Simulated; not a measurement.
# MgGeSb2: how the settings move a single-point run

Question: which choices in the input matter for MgGeSb2? The cell is built on a prototype (ordering on zincblende) and needn't be the phase found in nature.

Program: an electronic-structure code. Level of theory: reference: DFT, PBE, plane waves, PAW. These are calculated values, not measurements.

5 further runs of the same task are left out: 5 that didn't finish.

## Step 1: The starting structure

Symmetry: R3m, No. 160, trigonal system. Conventional cell: a = 4.474 Å, b = 4.474 Å, c = 22.114 Å, α = 90.00°, β = 90.00°, γ = 120.00°. Mg (site symmetry 3m) has 4 Sb at 2.71 to 2.90 Å as nearest neighbours. Ge (site symmetry 3m) is surrounded by 4 Sb at 2.59 to 2.79 Å. Sb (site symmetry 3m) is surrounded by 1 Ge at 2.59 Å and 3 Mg at 2.71 Å. Sb (site symmetry 3m) has 3 Ge at 2.79 Å and 1 Mg at 2.90 Å as nearest neighbours.

Coordinates:

```cif
data_structure
_symmetry_space_group_name_H-M 'R3m:H'
_symmetry_Int_Tables_number 160
_cell_length_a 4.4737
_cell_length_b 4.4737
_cell_length_c 22.1139
_cell_angle_alpha 90.000
_cell_angle_beta 90.000
_cell_angle_gamma 120.000
_cell_volume 383.28
loop_
_atom_site_label
_atom_site_type_symbol
_atom_site_symmetry_multiplicity
_atom_site_Wyckoff_symbol
_atom_site_fract_x
_atom_site_fract_y
_atom_site_fract_z
_atom_site_occupancy
Mg1 Mg 3 a 0.66667 0.33333 0.32748 1
Ge1 Ge 3 a 0.33333 0.66667 0.17342 1
Sb1 Sb 3 a 0.33333 0.66667 0.29032 1
Sb2 Sb 3 a 0.00000 0.00000 0.12545 1
```

## Step 2: Reference

Input file input.yaml:

```yaml
crystal:
  lattice:
    - [2.2368272248, 1.2914328004, 7.3713003762]
    - [-2.2368272248, 1.2914328004, 7.3713003762]
    - [0.0, -2.5828656008, 7.3713003762]
  atoms:
    - { symbol: Mg, position: [1.0058516103, 0.0058516103, 0.0058516103] }
    - { symbol: Ge, position: [0.4932466676, 0.4932466676, 0.4932466676] }
    - { symbol: Sb, position: [0.3763498914, 0.3763498914, 0.3763498914] }
    - { symbol: Sb, position: [0.8745518306, 0.8745518306, 0.8745518306] }
kpoints:
  mp_grid: { grid: [4, 4, 4] }
hamiltonian:
  xc: pbe
scf:
  occupations: { method: fermi_dirac, width: 0.02 }
  n_extra_bands: 5
output:
  forces: true
  stress: true
  eigenvalues: true
  write_density: true
  write_potential: true
  elf: true
  volumetric_format: npy
```

On the command line:

```sh
dft run input.yaml --threads 4 --pin off --max-ram 3686MiB --backend cpu --events-out ev --progress --plain --runs-dir out
```

The log of the run (excerpt; [...] marks lines left out):

```text
Warning: RAYON_NUM_THREADS=4 ignored (pool sized by the plan → 4); use --threads N
[...]
scf.n_extra_bands = 5 over 27 filled bands (N_el = 54.0): the run solves 32 bands
[...]
Pseudopotentials: kind: paw
Pseudopotential: Mg, paw, valence charge 10, recommended cutoff 420 eV (normal), Mg.paw
Pseudopotential: Ge, paw, valence charge 14, recommended cutoff 420 eV (normal), Ge.paw
Pseudopotential: Sb, paw, valence charge 15, recommended cutoff 420 eV (normal), Sb.paw
Functional definition: PBE
[...]
Crystal: 4 atoms, lattice volume = 127.761 Å³
Basis set: ecut = 420 eV, 2479 PW (Γ), FFT grids on a1−a2, a2, −a2+a3, exchange–correlation on 60×108×60 points (8 copies of the dense FFT grid, shifted against one another)
Bands: 32, of which v1, the nominal top of the filled ones, is band 27 counted from 1 (26 counted from 0)
Symmetry: 6 space group operations
Space group: R3m (ITA 160), of the structure as read, at distance tolerance 5.0e-5 Å
k-points: 13 of 64 (time reversal used)
[...]
SCF iter   1: F=—  HF=-19187.709849 eV  |F-HF|=—  |Δ(HF+E_count)|=         —  Δρ=1.21e-3  dr2=8.24e-3  ethr=1.77e-3  ⟨swp⟩=6.9  Hψ=1772  notcnv=0
[...]
SCF iter   7: F=-19187.706002 eV  HF=-19187.706002 eV  |F-HF|=2.34e-9  |Δ(HF+E_count)|=   5.46e-9  Δρ=2.06e-6  dr2=5.11e-9  ethr=1.85e-10  ⟨swp⟩=8.5  Hψ=2708  notcnv=0
[...]
SCF converged after 7 iterations
Free energy (F): -19187.706002 eV
[...]
E sigma→0 (E₀):  -19187.705201 eV
Entropy (-TS):   -0.001603 eV (-0.401 meV/atom)
Fermi energy:    6.210410 eV
[...]
--- Forces (eV/Å), atoms counted from 1 ---
  atom   1  Mg     0.00000000    -0.00000000    -0.10851027
  atom   2  Ge     0.00000000     0.00000000     0.34852877
  atom   3  Sb     0.00000000     0.00000000    -0.16232812
  atom   4  Sb     0.00000000    -0.00000000    -0.07766811
[...]
--- Stress (GPa, compression-positive) ---
        1.380172       0.000000       0.000000
        0.000000       1.380172       0.000000
        0.000000       0.000000       1.366101
  P = ⅓ Tr σ = 1.3755 GPa (13.755 kbar)
--- Band table (eV; the first three rows and the last of 13) ---
[...]
```

Wall time 2.8 s (4 threads of an Arm CPU, shared host); peak memory 0.43 GiB.

## Step 3: Variant: occupations.width 0.001

input.yaml: that of step 2 with these lines changed.

```diff
@@ -15,3 +15,3 @@
 scf:
-  occupations: { method: fermi_dirac, width: 0.02 }
+  occupations: { method: fermi_dirac, width: 0.001 }
   n_extra_bands: 5
@@ -21,5 +21 @@
   eigenvalues: true
-  write_density: true
-  write_potential: true
-  elf: true
-  volumetric_format: npy
```

On the command line:

```sh
dft run input.yaml --threads 4 --pin off --max-ram 3686MiB --backend cpu --events-out ev --progress --plain --runs-dir out
```

The log of the run (excerpt; [...] marks lines left out):

```text
Warning: RAYON_NUM_THREADS=4 ignored (pool sized by the plan → 4); use --threads N
[...]
scf.n_extra_bands = 5 over 27 filled bands (N_el = 54.0): the run solves 32 bands
[...]
[... 5 set-up lines as earlier in the session ...]
[...]
Crystal: 4 atoms, lattice volume = 127.761 Å³
Basis set: ecut = 420 eV, 2479 PW (Γ), FFT grids on a1−a3, a2−a3, a3, exchange–correlation on 60×60×108 points (8 copies of the dense FFT grid, shifted against one another)
Bands: 32, of which v1, the nominal top of the filled ones, is band 27 counted from 1 (26 counted from 0)
[... 1 set-up line as earlier in the session ...]
[...]
SCF iter   1: F=—  HF=-19187.708832 eV  |F-HF|=—  |Δ(HF+E_count)|=         —  Δρ=1.22e-3  dr2=8.61e-3  ethr=1.77e-3  ⟨swp⟩=7.2  Hψ=1798  notcnv=0
[...]
SCF iter  11: F=-19187.704859 eV  HF=-19187.704859 eV  |F-HF|=6.19e-9  |Δ(HF+E_count)|=   7.73e-9  Δρ=3.97e-6  dr2=2.60e-8  ethr=1.85e-10  ⟨swp⟩=9.1  Hψ=1786  notcnv=0
[...]
SCF converged after 11 iterations
Free energy (F): -19187.704859 eV
[...]
E sigma→0 (E₀):  -19187.704837 eV
Entropy (-TS):   -0.000043 eV (-0.011 meV/atom)
Fermi energy:    6.230696 eV
[...]
--- Forces (eV/Å), atoms counted from 1 ---
  atom   1  Mg     0.00000000    -0.00000000    -0.09694915
  atom   2  Ge     0.00000000     0.00000000     0.32969717
  atom   3  Sb     0.00000000     0.00000000    -0.16334275
  atom   4  Sb     0.00000000    -0.00000000    -0.06934737
[...]
--- Stress (GPa, compression-positive) ---
        1.383333       0.000000       0.000000
        0.000000       1.383333       0.000000
        0.000000       0.000000       1.320634
  P = ⅓ Tr σ = 1.3624 GPa (13.624 kbar)
--- Band table (eV; the first three rows and the last of 13) ---
[...]
```

Run time: 2.3 s. Hardware: 4 threads of an Arm CPU, shared host; peak memory 0.4 GiB.

Changing the smearing leaves the energy as it was (+0.1 meV/atom).

## Step 4: Variant: occupations.method methfessel_paxton, occupations.width 0.05

input.yaml: that of step 2 with these lines changed.

```diff
@@ -15,3 +15,3 @@
 scf:
-  occupations: { method: fermi_dirac, width: 0.02 }
+  occupations: { method: methfessel_paxton, width: 0.05 }
   n_extra_bands: 5
@@ -21,5 +21 @@
   eigenvalues: true
-  write_density: true
-  write_potential: true
-  elf: true
-  volumetric_format: npy
```

On the command line:

```sh
dft run input.yaml --threads 4 --pin off --max-ram 3686MiB --backend cpu --events-out ev --progress --plain --runs-dir out
```

The log of the run (excerpt; [...] marks lines left out):

```text
Warning: RAYON_NUM_THREADS=4 ignored (pool sized by the plan → 4); use --threads N
[...]
scf.n_extra_bands = 5 over 27 filled bands (N_el = 54.0): the run solves 32 bands
[...]
[... 5 set-up lines as earlier in the session ...]
[...]
Crystal: 4 atoms, lattice volume = 127.761 Å³
Basis set: ecut = 420 eV, 2479 PW (Γ), FFT grids on a1−a3, a2−a3, a3, exchange–correlation on 60×60×108 points (8 copies of the dense FFT grid, shifted against one another)
Bands: 32, of which v1, the nominal top of the filled ones, is band 27 counted from 1 (26 counted from 0)
[... 1 set-up line as earlier in the session ...]
[...]
Free energy (F): -19187.704988 eV
[...]
E sigma→0 (E₀):  -19187.704938 eV
Entropy (-TS):   -0.000200 eV (-0.050 meV/atom)
Fermi energy:    6.226514 eV
Step filling:    the computed levels leave a gap of 0.0000 eV = 0.0 smearing widths at the electron count; against every level under it full and every level over it empty, smearing changes F+E_penalty+E_count by -0.167 meV and its σ→0 estimate by -0.117 meV
[...]
--- Forces (eV/Å), atoms counted from 1 ---
  atom   1  Mg     0.00000000    -0.00000000    -0.10038525
  atom   2  Ge     0.00000000     0.00000000     0.33514308
  atom   3  Sb     0.00000000     0.00000000    -0.16308244
  atom   4  Sb     0.00000000    -0.00000000    -0.07165342
[...]
--- Stress (GPa, compression-positive) ---
        1.382471       0.000000       0.000000
        0.000000       1.382471       0.000000
        0.000000       0.000000       1.333268
  P = ⅓ Tr σ = 1.3661 GPa (13.661 kbar)
--- Band table (eV; the first three rows and the last of 13) ---
[...]
```

Wall time 1.8 s (4 threads of an Arm CPU, shared host); peak memory 0.4 GiB.

Changing the smearing hardly moves the energy: +0.1 meV/atom.

## Step 5: Variant: occupations.method methfessel_paxton, occupations.width 0.5

input.yaml: that of step 2 with these lines changed.

```diff
@@ -15,3 +15,3 @@
 scf:
-  occupations: { method: fermi_dirac, width: 0.02 }
+  occupations: { method: methfessel_paxton, width: 0.5 }
   n_extra_bands: 5
@@ -21,5 +21 @@
   eigenvalues: true
-  write_density: true
-  write_potential: true
-  elf: true
-  volumetric_format: npy
```

On the command line:

```sh
dft run input.yaml --threads 4 --pin off --max-ram 3686MiB --backend cpu --events-out ev --progress --plain --runs-dir out
```

The log of the run (excerpt; [...] marks lines left out):

```text
Warning: RAYON_NUM_THREADS=4 ignored (pool sized by the plan → 4); use --threads N
[...]
scf.n_extra_bands = 5 over 27 filled bands (N_el = 54.0): the run solves 32 bands
[...]
[... 5 set-up lines as earlier in the session ...]
[...]
Crystal: 4 atoms, lattice volume = 127.761 Å³
Basis set: ecut = 420 eV, 2479 PW (Γ), FFT grids on a1−a3, a2−a3, a3, exchange–correlation on 60×60×108 points (8 copies of the dense FFT grid, shifted against one another)
Bands: 32, of which v1, the nominal top of the filled ones, is band 27 counted from 1 (26 counted from 0)
[... 1 set-up line as earlier in the session ...]
[...]
Free energy (F): -19187.699423 eV
[...]
E sigma→0 (E₀):  -19187.698986 eV
Entropy (-TS):   -0.001748 eV (-0.437 meV/atom)
Fermi energy:    6.170425 eV
Step filling:    the computed levels leave a gap of 0.0000 eV = 0.0 smearing widths at the electron count; against every level under it full and every level over it empty, smearing changes F+E_penalty+E_count by +6.709 meV and its σ→0 estimate by +7.146 meV
[...]
--- Forces (eV/Å), atoms counted from 1 ---
  atom   1  Mg     0.00000000    -0.00000000    -0.15569123
  atom   2  Ge     0.00000000     0.00000000     0.37737581
  atom   3  Sb     0.00000000     0.00000000    -0.13740146
  atom   4  Sb     0.00000000    -0.00000000    -0.08426946
[...]
--- Stress (GPa, compression-positive) ---
        1.474548       0.000000       0.000000
        0.000000       1.474548       0.000000
        0.000000       0.000000       1.366721
  P = ⅓ Tr σ = 1.4386 GPa (14.386 kbar)
--- Band table (eV; the first three rows and the last of 13) ---
[...]
```

Run time: 1.8 s. Hardware: 4 threads of an Arm CPU, shared host; peak memory 0.4 GiB.

Changing the smearing moves the energy by +1.6 meV/atom (σ→0 values), and the largest force goes from 0.35 to 0.38 eV/Å.

## Step 6: Changed: symmetry.detect false

input.yaml: that of step 2 with these lines changed.

```diff
@@ -10,2 +10,3 @@
     - { symbol: Sb, position: [0.8745518306, 0.8745518306, 0.8745518306] }
+  symmetry: { detect: false }
 kpoints:
@@ -21,5 +22 @@
   eigenvalues: true
-  write_density: true
-  write_potential: true
-  elf: true
-  volumetric_format: npy
```

On the command line:

```sh
dft run input.yaml --threads 4 --pin off --max-ram 3686MiB --backend cpu --events-out ev --progress --plain --runs-dir out
```

The log of the run (excerpt; [...] marks lines left out):

```text
Warning: RAYON_NUM_THREADS=4 ignored (pool sized by the plan → 4); use --threads N
[...]
scf.n_extra_bands = 5 over 27 filled bands (N_el = 54.0): the run solves 32 bands
[...]
[... 5 set-up lines as earlier in the session ...]
[...]
Crystal: 4 atoms, lattice volume = 127.761 Å³
Basis set: ecut = 420 eV, 2479 PW (Γ), FFT grids on a1−a3, a2−a3, a3, exchange–correlation on 60×60×108 points (8 copies of the dense FFT grid, shifted against one another)
Bands: 32, of which v1, the nominal top of the filled ones, is band 27 counted from 1 (26 counted from 0)
Symmetry: 1 space group operations
k-points: 36 of 64 (time reversal used)
[...]
SCF iter   1: F=—  HF=-19187.709754 eV  |F-HF|=—  |Δ(HF+E_count)|=         —  Δρ=1.21e-3  dr2=8.26e-3  ethr=1.77e-3  ⟨swp⟩=6.9  Hψ=4914  notcnv=0
[...]
SCF iter   7: F=-19187.706002 eV  HF=-19187.706002 eV  |F-HF|=2.62e-9  |Δ(HF+E_count)|=   2.43e-9  Δρ=2.06e-6  dr2=5.17e-9  ethr=1.85e-10  ⟨swp⟩=5.0  Hψ=4162  notcnv=0
[...]
SCF converged after 7 iterations
Free energy (F): -19187.706002 eV
[...]
E sigma→0 (E₀):  -19187.705200 eV
Entropy (-TS):   -0.001603 eV (-0.401 meV/atom)
Fermi energy:    6.210410 eV
[...]
--- Forces (eV/Å), atoms counted from 1 ---
  atom   1  Mg     0.00000008    -0.00000054    -0.10851191
  atom   2  Ge     0.00000003    -0.00000008     0.34852853
  atom   3  Sb     0.00000002     0.00000026    -0.16233023
  atom   4  Sb    -0.00000007    -0.00000013    -0.07766794
[...]
--- Stress (GPa, compression-positive) ---
        1.380168       0.000000      -0.000000
        0.000000       1.380169       0.000001
       -0.000000       0.000001       1.366104
  P = ⅓ Tr σ = 1.3755 GPa (13.755 kbar)
--- Band table (eV; the first three rows and the last of 36) ---
[...]
```

It took 4.5 s on 4 threads of an Arm CPU, shared host; peak memory 0.45 GiB.

Energy and cycle count are those of the reference, so the change (use of symmetry) left the result and the number of cycles as they were.

## Step 7: Changed: ecutwfc 200

input.yaml: that of step 2 with these lines changed.

```diff
@@ -21,5 +21,3 @@
   eigenvalues: true
-  write_density: true
-  write_potential: true
-  elf: true
-  volumetric_format: npy
+basis:
+  ecutwfc: 200
```

On the command line:

```sh
dft run input.yaml --threads 4 --pin off --max-ram 3686MiB --backend cpu --events-out ev --progress --plain --runs-dir out
```

The log of the run (excerpt; [...] marks lines left out):

```text
Warning: basis.ecutwfc = 200 eV is below the records' recommended 420 eV, and the density's cutoff is lower with it unless basis.ecutrho_ratio is high enough to keep the records' density cutoff: compare with a run at a higher cutoff
Warning: RAYON_NUM_THREADS=4 ignored (pool sized by the plan → 4); use --threads N
[...]
scf.n_extra_bands = 5 over 27 filled bands (N_el = 54.0): the run solves 32 bands
[...]
[... 5 set-up lines as earlier in the session ...]
[...]
Crystal: 4 atoms, lattice volume = 127.761 Å³
Basis set: ecut = 200 eV, 821 PW (Γ), FFT grids on a1−a3, a2−a3, a3, exchange–correlation on 48×48×80 points (8 copies of the dense FFT grid, shifted against one another)
[...]
[... 2 set-up lines as earlier in the session ...]
k-points: 13 of 64 (time reversal used)
[...]
SCF iter   1: F=—  HF=-19160.011923 eV  |F-HF|=—  |Δ(HF+E_count)|=         —  Δρ=5.83e-2  dr2=1.94e0  ethr=1.77e-3  ⟨swp⟩=6.5  Hψ=1625  notcnv=0
[...]
SCF iter   9: F=-19156.980537 eV  HF=-19156.980537 eV  |F-HF|=4.37e-11  |Δ(HF+E_count)|=   1.51e-8  Δρ=2.14e-6  dr2=1.26e-8  ethr=1.85e-10  ⟨swp⟩=6.8  Hψ=1498  notcnv=0
[...]
SCF converged after 9 iterations
Free energy (F): -19156.980537 eV
[...]
E sigma→0 (E₀):  -19156.979592 eV
Entropy (-TS):   -0.001891 eV (-0.473 meV/atom)
Fermi energy:    6.171588 eV
[...]
--- Forces (eV/Å), atoms counted from 1 ---
  atom   1  Mg     0.00000000    -0.00000000     0.01421771
  atom   2  Ge     0.00000000     0.00000000     0.57034682
  atom   3  Sb     0.00000000     0.00000000    -0.50949951
  atom   4  Sb     0.00000000     0.00000000    -0.07523052
[...]
--- Stress (GPa, compression-positive) ---
        1.088176       0.000000       0.000000
        0.000000       1.088176       0.000000
        0.000000       0.000000       2.781635
  P = ⅓ Tr σ = 1.6527 GPa (16.527 kbar)
--- Band table (eV; the first three rows and the last of 13) ---
[...]
```

It took 0.89 s on 4 threads of an Arm CPU, shared host; peak memory 0.32 GiB.

Changing the cutoff moves the energy by +7.68 eV/atom, and the largest force goes from 0.35 to 0.57 eV/Å. The lower cutoff gives the higher energy: the smaller basis describes the state less well. The log warns that the cutoff is under what these potentials recommend, so the shift is basis error.

## Step 8: Changing settings: occupations.method cold, occupations.width 0.2

input.yaml: that of step 2 with these lines changed.

```diff
@@ -15,3 +15,3 @@
 scf:
-  occupations: { method: fermi_dirac, width: 0.02 }
+  occupations: { method: cold, width: 0.2 }
   n_extra_bands: 5
@@ -21,5 +21 @@
   eigenvalues: true
-  write_density: true
-  write_potential: true
-  elf: true
-  volumetric_format: npy
```

On the command line:

```sh
dft run input.yaml --threads 4 --pin off --max-ram 3686MiB --backend cpu --events-out ev --progress --plain --runs-dir out
```

The log of the run (excerpt; [...] marks lines left out):

```text
Warning: RAYON_NUM_THREADS=4 ignored (pool sized by the plan → 4); use --threads N
[...]
scf.n_extra_bands = 5 over 27 filled bands (N_el = 54.0): the run solves 32 bands
[...]
[... 5 set-up lines as earlier in the session ...]
[...]
Crystal: 4 atoms, lattice volume = 127.761 Å³
Basis set: ecut = 420 eV, 2479 PW (Γ), FFT grids on a1−a3, a2−a3, a3, exchange–correlation on 60×60×108 points (8 copies of the dense FFT grid, shifted against one another)
Bands: 32, of which v1, the nominal top of the filled ones, is band 27 counted from 1 (26 counted from 0)
[... 1 set-up line as earlier in the session ...]
[...]
Free energy (F): -19187.700235 eV
[...]
E sigma→0 (E₀):  -19187.703459 eV
Entropy (-TS):   0.009670 eV (2.417 meV/atom)
Fermi energy:    6.147351 eV
Step filling:    the computed levels leave a gap of 0.0000 eV = 0.0 smearing widths at the electron count; against every level under it full and every level over it empty, smearing changes F+E_penalty+E_count by +5.057 meV and its σ→0 estimate by +1.833 meV
[...]
--- Forces (eV/Å), atoms counted from 1 ---
  atom   1  Mg     0.00000000    -0.00000000    -0.13644663
  atom   2  Ge     0.00000000     0.00000000     0.36496389
  atom   3  Sb     0.00000000     0.00000000    -0.15357800
  atom   4  Sb     0.00000000    -0.00000000    -0.07491753
[...]
--- Stress (GPa, compression-positive) ---
        1.390028       0.000000       0.000000
        0.000000       1.390028       0.000000
        0.000000       0.000000       1.366061
  P = ⅓ Tr σ = 1.3820 GPa (13.820 kbar)
--- Band table (eV; the first three rows and the last of 13) ---
[...]
```

It took 1.7 s on 4 threads of an Arm CPU, shared host; peak memory 0.4 GiB.

Changing the smearing leaves the energy as it was (+0.4 meV/atom).

## Step 9: Side by side

| run | ending | energy change | pressure (GPa) | gap (eV) | force (eV/Å) | cycles | time |
| --- | --- | --- | --- | --- | --- | --- | --- |
| reference | converged | 0 | 1.4 | 0.00 | 0.35 | 7 | 2.8 s |
| 1: occupations.width 0.001 | converged | +0.1 meV/atom (σ→0) | 1.4 | 0.00 | 0.33 | 11 | 2.3 s |
| 2: occupations.method methfessel_paxton, occupations.width 0.05 | converged | +0.1 meV/atom (σ→0) | 1.4 | 0.00 | 0.34 | 7 | 1.8 s |
| 3: occupations.method methfessel_paxton, occupations.width 0.5 | converged | +1.6 meV/atom (σ→0) | 1.4 | 0.00 | 0.38 | 7 | 1.8 s |
| 4: symmetry.detect false | converged | 0.0 meV/atom | 1.4 | 0.00 | 0.35 | 7 | 4.5 s |
| 5: ecutwfc 200 | converged | +7.68 eV/atom | 1.7 | 0.00 | 0.57 | 9 | 0.89 s |
| 6: occupations.method cold, occupations.width 0.2 | converged | +0.4 meV/atom (σ→0) | 1.4 | 0.00 | 0.36 | 7 | 1.7 s |

Times don't compare one to one where runs were asked for different outputs or read a saved state (see the inputs); cycles may leave out searches for a lower state.

Residual by cycle in the longest SCF loop of each run; runs are numbered as in the table. The quantity is the density residual dr2, in eV.

| cycle | reference | run 1 | run 2 | run 3 | run 4 | run 5 | run 6 |
| --- | --- | --- | --- | --- | --- | --- | --- |
| 1 | 0.00824 | 0.00861 | 0.00932 | 0.00523 | 0.00826 | 1.94 | 0.0059 |
| 2 | 0.00536 | 0.00232 | 0.00686 | 0.00244 | 0.00539 | 1.45 | 0.00547 |
| 3 | 3.2e-4 | 0.00123 | 5.6e-4 | 2.4e-4 | 3.2e-4 | 0.0154 | 2.7e-4 |
| 4 | 1.8e-5 | 6.7e-4 | 3.9e-5 | 2.2e-5 | 1.8e-5 | 0.00127 | 2.5e-5 |
| 5 | 6.7e-7 | 1.5e-4 | 1.5e-6 | 1.0e-6 | 6.7e-7 | 2.7e-4 | 1.5e-6 |
| 6 | 1.2e-7 | 3.0e-5 | 4.3e-7 | 1.7e-7 | 1.2e-7 | 2.7e-5 | 3.0e-7 |
| 7 | 5.1e-9 | 9.8e-6 | 4.2e-8 | 5.0e-9 | 5.2e-9 | 1.6e-6 | 9.9e-9 |
| 8 | - | 4.2e-6 | - | - | - | 1.4e-7 | - |
| 9 | - | 1.7e-6 | - | - | - | 1.3e-8 | - |
| 10 | - | 2.9e-7 | - | - | - | - | - |
| 11 | - | 2.6e-8 | - | - | - | - | - |

Run 5 ran under the cutoff that the potentials recommend, as the log warns, so basis error is mixed into its values, and swamps them where the cutoff is far short. Of the variants the dearest is «symmetry.detect false» (4.5 s), the cheapest «ecutwfc 200» (0.89 s), on a shared host.
